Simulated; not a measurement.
**Au (fcc type): a relaxation**

Aim: a sound relaxation of Au (fcc type).

Program: an electronic-structure code. Level of theory: DFT, PBE, PAW with the program's default frozen-core files, scalar-relativistic. These are calculated values, not measurements.

### 1 The system as given

The structure is cubic, space group Fm-3m (No. 225). The conventional cell has a = 7.855 Å, b = 7.855 Å, c = 7.855 Å, α = 90.00°, β = 90.00°, γ = 90.00°.

As a file:

```xyz
1
Lattice="0.0000 3.9274 3.9274 3.9274 0.0000 3.9274 3.9274 3.9274 0.0000" Properties=species:S:1:pos:R:3 pbc="T T T"
Au    0.0000    0.0000    0.0000
```

### 2 The calculation

input.yaml reads:

```yaml
crystal:
  lattice:
    - [0.0, 3.92736447, 3.92736447]
    - [3.92736447, 0.0, 3.92736447]
    - [3.92736447, 3.92736447, 0.0]
  atoms:
    - { symbol: Au, position: [0.0, 0.0, 0.0] }
kpoints:
  mp_grid: { grid: [18, 18, 18] }
scf:
  occupations: { method: fermi_dirac, width: 0.05 }
  max_iter: 60
hamiltonian:
  xc: pbe
  pseudopotentials: { kind: paw }
output:
  forces: true
  stress: true
relax:
  f_tol: 0.005
  max_steps: 40
  cell: {}
```

The run is started by

```bash
$ dft run input.yaml --threads 1 --pin off --max-ram 3584MiB --backend cpu --events-out ev --progress --plain --runs-dir out
```

The program printed, cut to the lines that bear on the results:

```text
[...]
Pseudopotentials: kind: paw
Pseudopotential: Au, paw, valence charge 19, recommended cutoff 420 eV (normal)
Functional definition: PBE
[...]
Crystal: 1 atoms, lattice volume = 121.153 Å³
Basis set: ecut = 420 eV, 2421 PW (Γ), exchange–correlation on 80×80×80 points (8 copies of the dense FFT grid, shifted against one another)
Bands: 14, of which v1, the nominal top of the filled ones, is band 10 counted from 1 (9 counted from 0)
Symmetry: 48 space group operations
Space group: Fm-3m (ITA 225), of the structure as read, at distance tolerance 4.9e-5 Å
k-points: 195 of 5832
[...]
SCF iter   1: F=—  HF=-13146.288443 eV  |F-HF|=—  |Δ(HF+E_count)|=         —  Δρ=9.36e-4  dr2=3.27e-3  ethr=1.77e-3  ⟨swp⟩=5.0  Hψ=13983  notcnv=0
[...]
relax step   1: F+E_penalty+E_count = -13146.28770743 eV  Δ(F+E_penalty+E_count) = +0.000e0 eV  max|allowed force component| = 0.000e0 eV/Å  Δτ_max = 0.0000 Å  P = -0.448 GPa  Ω = 121.153 Å³  (6 SCF iters, dr2 threshold 1.00e-7 eV, accepted)
[...]
relax step   5: F+E_penalty+E_count = -13146.58096636 eV  Δ(F+E_penalty+E_count) = -1.322e-1 eV  max|allowed force component| = 0.000e0 eV/Å  Δτ_max = 0.0000 Å  P = -1.970 GPa  Ω = 73.970 Å³  energy of the carried Pulay correction = +3.436e-3 eV  (6 SCF iters, dr2 threshold 1.00e-7 eV, accepted)
[...]
relax step  17: F+E_penalty+E_count = -13149.32989474 eV  Δ(F+E_penalty+E_count) = -2.109e-5 eV  max|allowed force component| = 0.000e0 eV/Å  Δτ_max = 0.0000 Å  P = -0.001 GPa  Ω = 17.971 Å³  energy of the carried Pulay correction = +7.694e-6 eV  (3 SCF iters, dr2 threshold 8.36e-8 eV, accepted)
[...]
relax step  18: F+E_penalty+E_count = -13149.32988765 eV  Δ(F+E_penalty+E_count) = +7.086e-6 eV  max|allowed force component| = 0.000e0 eV/Å  Δτ_max = 0.0000 Å  P = -0.000 GPa  Ω = 17.971 Å³  stress off target by 3.46e-4 GPa  SCF on the basis re-selected at this cell (its energy is not [...]
SCF converged after 4 iterations
Free energy (F): -13149.329888 eV
[...]
E sigma→0 (E₀):  -13149.328838 eV
Entropy (-TS):   -0.002099 eV (-2.099 meV/atom)
Fermi energy:    19.173757 eV
[...]
--- Forces (eV/Å), atoms counted from 1 ---
  atom   1  Au     0.00000000    -0.00000000     0.00000000
[...]
--- Stress (GPa, compression-positive) ---
       -0.000346      -0.000000      -0.000000
       -0.000000      -0.000346      -0.000000
       -0.000000      -0.000000      -0.000346
  P = ⅓ Tr σ = -0.0003 GPa (-0.003 kbar)
--- Relaxed structure (16 steps of the walk, 15 accepted, 2 SCFs on fresh bases) ---
  F+E_penalty+E_count = -13149.32988765 eV   max|allowed force component| = 0.000e0 eV/Å   (the final SCF, on the basis selected at the relaxed cell)
  cell:  # Å, volume = 17.9709 Å³
    - [1.9617181461960933e-33, 2.078961868319218, 2.078961868319218]
    - [2.078961868319218, -3.7857013253783023e-34, 2.078961868319218]
    - [2.078961868319218, 2.078961868319218, 2.7566758849845287e-33]
  atoms:
    - { symbol: Au, position: [0.0, 0.0, 0.0] }
```

Wall time 89 s (1 thread of Intel Xeon 6975P-C (Granite Rapids), shared host); peak memory 0.62 GiB.

### 3 Can this be trusted?

This run ends as converged. That alone doesn't make the input a sound one.

A unit slip: numbers in bohr are taken as ångström. The shortest distance in the input is 5.55 Å.

Fix: divide the lengths by 1.8897.

### 4 Second run, to compare

Besides the cure, the input differs in scf.max_iter, output requests.

input.yaml reads:

```yaml
crystal:
  lattice:
    - [0.0, 2.0782718017, 2.0782718017]
    - [2.0782718017, 0.0, 2.0782718017]
    - [2.0782718017, 2.0782718017, 0.0]
  atoms:
    - { symbol: Au, position: [0.0, 0.0, 0.0] }
kpoints:
  mp_grid: { grid: [18, 18, 18] }
scf:
  occupations: { method: fermi_dirac, width: 0.05 }
hamiltonian:
  xc: pbe
  pseudopotentials: { kind: paw }
output:
  forces: true
  stress: true
  write_density: true
  write_potential: true
  elf: true
  volumetric_format: npy
relax:
  f_tol: 0.005
  max_steps: 40
  cell: {}
```

The run is started by

```bash
$ dft run input.yaml --threads 1 --pin off --max-ram 3584MiB --backend cpu --events-out ev --progress --plain --runs-dir out
```

The main lines of its log:

```text
[...]
Basis set: ecut = 420 eV, 339 PW (Γ), exchange–correlation on 40×40×40 points (8 copies of the dense FFT grid, shifted against one another)
[...]
k-points: 195 of 5832
[...]
SCF iter   1: F=—  HF=-13149.329410 eV  |F-HF|=—  |Δ(HF+E_count)|=         —  Δρ=1.44e-3  dr2=5.65e-5  ethr=1.77e-3  ⟨swp⟩=4.8  Hψ=13968  notcnv=0
preconditioner: auto → none  [metal: Δε(μ)=0.040 eV  Ē_g=15.509 eV  σ=0.050 eV  W_gap=0.20  n_scr=8 (ndim 8)  ℏωp=29.1 eV  f_vac=0.000  D(μ)=0.26/eV (n_scr^D=0)  sad-step TF]
SCF iter   2: F=—  HF=-13149.329795 eV  |F-HF|=—  |Δ(HF+E_count)|=   3.84e-4  Δρ=8.14e-4  dr2=2.09e-5  ethr=2.97e-7  ⟨swp⟩=2.2  Hψ=6206  notcnv=0
[...]
relax step   1: F+E_penalty+E_count = -13149.32987965 eV  Δ(F+E_penalty+E_count) = +0.000e0 eV  max|allowed force component| = 0.000e0 eV/Å  Δτ_max = 0.0000 Å  P = +0.141 GPa  Ω = 17.953 Å³  (6 SCF iters, dr2 threshold 1.00e-7 eV, accepted)
[...]
relax step   2: F+E_penalty+E_count = -13149.32984865 eV  Δ(F+E_penalty+E_count) = +3.100e-5 eV  max|allowed force component| = 0.000e0 eV/Å  Δτ_max = 0.0000 Å  P = -0.239 GPa  Ω = 18.001 Å³  energy of the carried Pulay correction = -1.604e-5 eV  (4 SCF iters,
[...]
relax step   3: F+E_penalty+E_count = -13149.32988154 eV  Δ(F+E_penalty+E_count) = -1.894e-6 eV  max|allowed force component| = 0.000e0 eV/Å  Δτ_max = 0.0000 Å  P = -0.001 GPa  Ω = 17.971 Å³  energy of the carried Pulay correction = -5.949e-6 eV  (5 SCF iters,
[...]
SCF iter   2: F=—  HF=-13149.329888 eV  |F-HF|=—  |Δ(HF+E_count)|=   1.68e-7  Δρ=1.22e-6  dr2=4.09e-11  ethr=1.00e-12  ⟨swp⟩=2.1  Hψ=4567  notcnv=0
SCF iter   3: F=-13149.329888 eV  HF=-13149.329888 eV  |F-HF|=3.64e-12  |Δ(HF+E_count)|=  3.82e-11  Δρ=2.68e-7  dr2=9.49e-12  ethr=1.00e-12  ⟨swp⟩=6.6  Hψ=13003  notcnv=0
[...]
relax step   4: F+E_penalty+E_count = -13149.32988763 eV  Δ(F+E_penalty+E_count) = -6.090e-6 eV  max|allowed force component| = 0.000e0 eV/Å  Δτ_max = 0.0000 Å  P = -0.001 GPa  Ω = 17.971 Å³  stress off target by 7.72e-4 GPa  SCF on the basis re-selected at th
[...]
SCF converged after 3 iterations
Free energy (F): -13149.329888 eV
[...]
E sigma→0 (E₀):  -13149.328838 eV
[...]
Fermi energy:    19.173678 eV
[...]
  P = ⅓ Tr σ = -0.0008 GPa (-0.008 kbar)
[...]
--- Relaxed structure (3 steps of the walk, 2 accepted, 1 SCFs on fresh bases) ---
[...]
```

Wall time 4.8 s (1 thread of Intel Xeon 6975P-C (Granite Rapids), shared host); peak memory 0.36 GiB.

The maps below are laid out on this run's own conventional cell (a, b, c = 4.158, 4.158, 4.158 Å).

Density in a lattice plane of the grid's cell (edges 4.16 and 4.16 Å, at 0.000 of the third edge), which holds Au.

Ten even steps from '0' (0.09 e/Å³) to '9' (14.91 e/Å³):
```
876421000000000000012467
654210000000000000001245
332100000000000000000123
110000000000000000000001
000000000000000000000000
000000000001110000000000
000000000123332100000000
000000001245654210000000
000000012467876421000000
000000012479997421000000
000000012467876421000000
000000001245654210000000
000000000123332100000000
000000000001110000000000
000000000000000000000000
110000000000000000000001
332100000000000000000123
654210000000000000001245
876421000000000000012467
997421000000000000012479
```
Columns run along the first of these edges and rows up along the second, over one cell in 24 and 20 even steps from the bottom left corner. Atoms in the plane (fractional): Au at (0.00, 0.00), Au at (0.50, 0.50).

ELF in the same plane.

Ten even steps from ' ' (0.10) to '@' (0.78):
```
@@%%##****==--::..              ..::--==++**##%%
####****++--::....              ....::--++****##
****++++==::::....    ......    ....::::==++++**
++++==--::::..........................::::--==++
----::::..........::::------::::..........::::--
..............::::--==++++++==--::::............
....    ....::::==++++******++++==::::....    ..
        ....::--++****######****++--::....      
        ..::--==****##%%@@%%##**++==--::..      
        ..::--==**##%%@@@@@@%%##**==--::..      
        ..::--==++**##%%@@%%##****==--::..      
        ....::--++****######****++--::....      
....    ....::::==++++******++++==::::....    ..
..............::::--==++++++==--::::............
----::::..........::::------::::..........::::--
++++==--::::..........................::::--==++
****++++==::::....    ......    ....::::==++++**
####****++--::....              ....::--++****##
@@%%##**++==--::..              ..::--==****##%%
@@@@%%##**==--::..              ..::--==**##%%@@
```
Columns run along the first of these edges and rows up along the second, over one cell in 24 and 20 even steps from the bottom left corner. Atoms in the plane (fractional): Au at (0.00, 0.00), Au at (0.50, 0.50).

Both are smooth fields of the valence electrons: close to the nuclei they are not physical.

```tsv
run	ending	energy change	pressure (GPa)	gap (eV)	force (eV/Å)	cycles	time
first try	converged	0.0 meV/atom	0.0	0.00	0.00	100	89 s
second try	converged	0	0.0	0.00	0.00	18	4.8 s
```

### 5 Summary of results

| quantity | value |
| --- | --- |
| first try | converged |
| setting under test | structure |
| second try | converged |
| energy (zero set by the potentials) | -13149.3299 eV |
| pressure | 0.00 GPa |
| gap on the mesh | none (metal on this mesh) |
| largest force | 0.000 eV/Å |

**Reading.** Both runs end at the same energy: the doubtful setting did not spoil the result here, but it cost 100 cycles against 18.
